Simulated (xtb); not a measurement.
# triplet C2H2BClO: a chain of runs, part 2 of 2

xtb 6.7.1.

**4. Results**

What follows sums up all 2 parts.

| quantity | value |
| --- | --- |
| run 1, GFN0-xTB: total energy at the end | -14.06536 Eh |
| run 1, GFN0-xTB: dipole moment | 3.08 D |
| run 1, GFN0-xTB: HOMO energy (partly filled) | -9.25 eV |
| run 1, GFN0-xTB: LUMO energy | -5.19 eV |
| run 1, GFN0-xTB: dispersion energy | -4.42 kJ/mol |
| run 1, GFN0-xTB: mean polarisability (D4 model) | 52.3 bohr³ |
| multiplicity 3: total energy | -14.06536 Eh |
| multiplicity 3: dipole moment | 3.08 D |
| multiplicity 3: HOMO energy (partly filled) | -9.25 eV |
| multiplicity 3: LUMO energy | -5.19 eV |
| multiplicity 3: dispersion energy | -4.42 kJ/mol |
| multiplicity 3: mean polarisability (D4 model) | 52.3 bohr³ |
| multiplicity 3: lowest harmonic wavenumber | 113 cm⁻¹ |
| multiplicity 3: highest harmonic wavenumber | 3040 cm⁻¹ |
| multiplicity 3: zero-point energy | 90.0 kJ/mol |

In words: The optimisation (run 1, GFN0-xTB) took 33 steps and changed the energy by -0.602 eV. All 15 modes (multiplicity 3) are real, so the shape is a minimum at this level.

Timing: of two timed runs behind this (inputs of 7 atoms), the shorter took 0.05 s of wall time and the longer 0.06 s, on one thread of Intel Xeon 6975P-C (Granite Rapids). Launch command of the longer: `xtb -u 2 --gfn 0 --hess --dipole -P 1 -- struc.tmol | tee run.log`. The hosts were shared, so the times are rough.
